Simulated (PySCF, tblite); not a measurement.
# C4H13FSSi2, a solvent cluster: infrared bands, interaction energy, NMR shifts and core binding energies, part 4 of 4

tblite 0.8.0 and PySCF 2.14.0. Atoms count from 0, parts from 1. The steps go on from the part before.

### 9 Nuclear shieldings: WP04/pcSseg-0

The job: settings as JSON, then the geometry in Å.

```
{"job": {"kind": "nmr", "xc": "WP04", "basis": "pcSseg-0", "pop": false, "scf": {"conv": 0.1, "max_cycle": 82}}, "charge": 0, "multiplicity": 1, "parts": [{"atoms": "0-18", "charge": 0, "multiplicity": 1}, {"atoms": "19-20", "charge": 0, "multiplicity": 1}]}
C      3.737128     1.184499    -0.643347
S      2.325614     0.237329    -1.286563
Si     1.427002    -0.460189     0.574345
Si    -0.602557    -1.440277     0.055028
C     -1.830728    -0.118850    -0.479258
C     -2.602979     0.643376     0.563316
C     -3.307394    -0.341444    -0.306017
H      3.385790     1.940379     0.052036
H      4.424972     0.504766    -0.150538
H      4.221947     1.651146    -1.494279
H      1.414547     0.764152     1.383464
H      2.489353    -1.288587     1.153349
H     -1.086272    -2.085413     1.284908
H     -0.509700    -2.478011    -0.980170
H     -1.556270     0.460709    -1.352976
H     -2.454390     0.387917     1.602426
H     -2.779294     1.695162     0.397630
H     -3.637697    -1.268765     0.137747
H     -3.971358     0.030003    -1.071913
F      0.285492     2.343479    -1.966979
H      0.986042     1.702773    -1.867218
```

Method: GIAO WP04/pcSseg-0 NMR shielding, non-relativistic, gas phase.

The program printed:

```text
final grid: 161872 points
cycle   1  E = -1251.7090841455  dE =  3.585e-01  |g| = 8.903e-01  |ddm| = 4.388e+00
cycle   2  E = -1251.6224273496  dE =  8.666e-02  |g| = 1.124e+00  |ddm| = 2.081e+00
cycle   3  E = -1251.8609524031  dE = -2.385e-01  |g| = 4.622e-02  |ddm| = 1.271e+00
cycle   4  E = -1251.8613377885  dE = -3.854e-04  |g| = 3.215e-02  |ddm| = 1.284e-01
converged SCF energy = -1251.8613377885

GIAO shielding tensors (ppm)
atom      isotropic    diamagn.    paramagn.     s11        s22        s33       span
  0 C      161.064     255.687     -94.623    142.778    151.009    189.406     46.628
  1 S      723.155    1062.950    -339.795    619.743    648.899    900.825    281.082
  2 Si     389.646     883.444    -493.797    330.006    357.392    481.541    151.535
  3 Si     415.784     881.914    -466.130    362.278    391.374    493.700    131.422
  4 C      193.775     249.552     -55.777    165.677    192.069    223.579     57.902
  5 C      175.754     252.116     -76.362    142.341    178.238    206.684     64.342
  6 C      175.150     264.579     -89.430    143.985    177.964    203.500     59.515
  7 H       31.678      29.767       1.911     26.508     30.028     38.497     11.989
  8 H       31.420      30.269       1.151     25.965     28.829     39.466     13.501
  9 H       31.100      30.000       1.100     25.056     27.959     40.283     15.227
 10 H       29.420      32.084      -2.664     26.002     28.519     33.741      7.739
 11 H       29.622      31.972      -2.350     24.633     28.644     35.589     10.956
 12 H       30.662      31.655      -0.994     26.072     29.706     36.207     10.135
 13 H       29.801      30.787      -0.986     25.695     28.154     35.554      9.859
 14 H       33.320      32.407       0.912     25.307     31.093     43.560     18.253
 15 H       33.019      31.493       1.526     27.885     31.256     39.916     12.031
 16 H       32.540      31.410       1.130     27.849     28.833     40.937     13.088
 17 H       33.311      33.049       0.263     27.508     31.341     41.085     13.577
 18 H       32.835      32.797       0.038     27.121     29.300     42.085     14.965
 19 F      400.658     476.089     -75.431    338.697    357.277    506.000    167.304
 20 H       27.294      27.919      -0.625     14.901     18.527     48.455     33.554

== part 1 alone, relaxed ==
final grid: 144896 points
cycle   1  E = -1149.8342464864  dE =  3.732e-01  |g| = 5.390e-01  |ddm| = 4.290e+00
cycle   2  E = -1149.7737274456  dE =  6.052e-02  |g| = 7.010e-01  |ddm| = 1.844e+00
cycle   3  E = -1149.9199417524  dE = -1.462e-01  |g| = 4.123e-02  |ddm| = 1.162e+00
cycle   4  E = -1149.9203899664  dE = -4.482e-04  |g| = 2.500e-02  |ddm| = 1.121e-01
converged SCF energy = -1149.9203899664

GIAO shielding tensors (ppm)
atom      isotropic    diamagn.    paramagn.     s11        s22        s33       span
  0 C      161.446     256.558     -95.111    147.625    148.749    187.965     40.340
  1 S      733.168    1061.897    -328.729    624.853    630.020    944.631    319.778
  2 Si     396.401     883.264    -486.863    344.431    355.017    489.756    145.324
  3 Si     416.976     881.566    -464.590    363.631    393.556    493.741    130.110
  4 C      191.169     248.419     -57.250    162.873    189.127    221.507     58.634
  5 C      173.982     252.949     -78.967    140.656    176.344    204.946     64.290
  6 C      174.374     264.243     -89.869    142.208    176.991    203.923     61.715
  7 H       31.778      30.096       1.682     26.498     29.840     38.996     12.498
  8 H       31.767      30.349       1.418     26.456     29.623     39.223     12.767
  9 H       31.363      30.456       0.908     25.685     28.080     40.325     14.640
 10 H       29.700      31.709      -2.009     26.240     28.270     34.589      8.349
 11 H       30.030      31.773      -1.743     25.533     28.701     35.855     10.322
 12 H       30.960      31.517      -0.556     26.409     29.903     36.569     10.161
 13 H       29.894      30.583      -0.689     25.892     28.279     35.510      9.618
 14 H       33.783      32.354       1.429     25.785     32.508     43.056     17.271
 15 H       32.982      31.374       1.608     28.068     31.404     39.474     11.406
 16 H       32.570      31.436       1.135     28.147     28.702     40.862     12.715
 17 H       33.073      32.856       0.217     27.680     31.163     40.376     12.696
 18 H       32.535      32.691      -0.156     27.259     28.789     41.557     14.299

== part 2 alone, relaxed ==
final grid: 16976 points
cycle   1  E = -101.8479147483  dE = -1.039e-02  |g| = 7.110e-01  |ddm| = 8.726e-01
cycle   2  E = -101.8155344170  dE =  3.238e-02  |g| = 8.830e-01  |ddm| = 8.775e-01
cycle   3  E = -101.9231786110  dE = -1.076e-01  |g| = 3.782e-03  |ddm| = 4.813e-01
cycle   4  E = -101.9231812095  dE = -2.599e-06  |g| = 9.187e-04  |ddm| = 3.745e-03
converged SCF energy = -101.9231812095

GIAO shielding tensors (ppm)
atom      isotropic    diamagn.    paramagn.     s11        s22        s33       span
  0 F      398.775     470.022     -71.247    355.216    355.217    485.893    130.677
  1 H       30.630      27.696       2.934     24.765     24.765     42.361     17.596
```

Run time: 34 s. Hardware: 1 thread of Arm Neoverse N1, shared host; peak memory 0.8 GiB.

The run ended normally, but its values are not to be used for the molecule: the SCF threshold of 0.1 Eh is far too loose.

### 10 Side by side

Energies in kcal/mol, with wall time:

```csv
run,counterpoise,BSSE,electrostatic,Pauli,orbital,dispersion,time
PBE0-D3(BJ)/def2-SVP,-9.43,4.05,-11.87,12.17,-12.55,-1.24,94 s
PBE-D3(BJ)/def2-SVP,-9.69,4.87,-11.39,12.56,-14.41,-1.32,2.1 min
```

### 11 Side by side: NMR shifts

Shifts (ppm) of some atoms, chosen among heavy atoms and hydrogens apart, with basis size and wall time:

```csv
run,C0,C6,C4,H20,H12,Si2,F19,functions,time
PBE0/pcSseg-1,19.5,6.9,-7.9,7.45,3.31,-45.1,-208.4,222,2.2 min
KT3/pcSseg-1,20.9,7.6,-5.9,6.67,3.21,-46.4,-231.3,222,2.7 min
```

### 12 What came out

What follows sums up all 4 parts.

| quantity | value |
| --- | --- |
| binding energy (GFN2-xTB) | -7.43 kcal/mol |
| strongest single infrared mode (GFN2-xTB) | 3210 cm⁻¹ |
| interaction energy, counterpoise (PBE0-D3(BJ)/def2-SVP) | -9.43 kcal/mol |
| superposition error | 4.05 kcal/mol |
| binding energy (with deformation) | -7.71 kcal/mol |
| ΔG of binding, 298 K, 1 atm (xTB thermal terms) | +2.8 kcal/mol |
| 13C shifts against TMS (PBE0/pcSseg-1) | 19.5, 6.9, 5.6, -7.9 ppm |
| 1H shifts against TMS (PBE0/pcSseg-1) | 7.45, 4.64, 4.57, 4.40, 3.31, 2.36, 2.22, 2.10, 0.83, 0.82, 0.29, 0.27, 0.12 ppm |
| 33S shifts against CS2 (PBE0/pcSseg-1) | -212 ppm |
| 29Si shifts against TMS (PBE0/pcSseg-1) | -45.1, -63.3 ppm |
| 19F shifts against CFCl3 (PBE0/pcSseg-1) | -208.4 ppm |
| largest proton shift on binding | H20, +4.54 ppm |
| C1s binding energies, SCAN/pcX-2 (standing for 1 of 4 atoms) | C0 291.46 eV |
| S2p binding energies, SCAN/pcX-2 | S1 169.46 eV |
| Si2p binding energies, SCAN/pcX-2 (standing for 1 of 2 atoms) | Si2 106.98 eV |
| F1s binding energies, SCAN/pcX-2 | F19 691.48 eV |
| range of the interaction energy over the runs of this table | -9.69 to -9.43 kcal/mol |
| range of the shift of F19 | -231.3 to -208.4 ppm |
| runs | 8, of which 0 failed and 1 ended on unsound input |

What this shows: In the structure that the search hands on, at its xTB geometry, the leading contact, judged by the atoms' radii, is H20···S1 (hydrogen bond, 2.07 Å). At GFN2-xTB the lowest mode is imaginary (20i cm⁻¹), so the geometry is not a minimum there. The attractive terms split as orbital 49 %, electrostatic 46 %, dispersion 5 %, against 12.17 kcal/mol of Pauli repulsion. The terms sum to the uncorrected energy, so the orbital term holds the superposition error. The superposition error is 43 % of the corrected value, so this basis is small for the task. With harmonic xTB thermal terms the free energy of binding in the gas phase is about +2.8 kcal/mol; soft modes make that rough, and the xTB geometry has an imaginary mode. The geometry is that of tight binding, not a minimum at this level, so the binding values are rough. On binding (GIAO PBE0/pcSseg-1 NMR shielding, non-relativistic, gas phase), H20 moves most among the protons, 4.54 ppm downfield. The interaction energy runs from -9.69 (PBE-D3(BJ)/def2-SVP) to -9.43 kcal/mol (PBE0-D3(BJ)/def2-SVP).
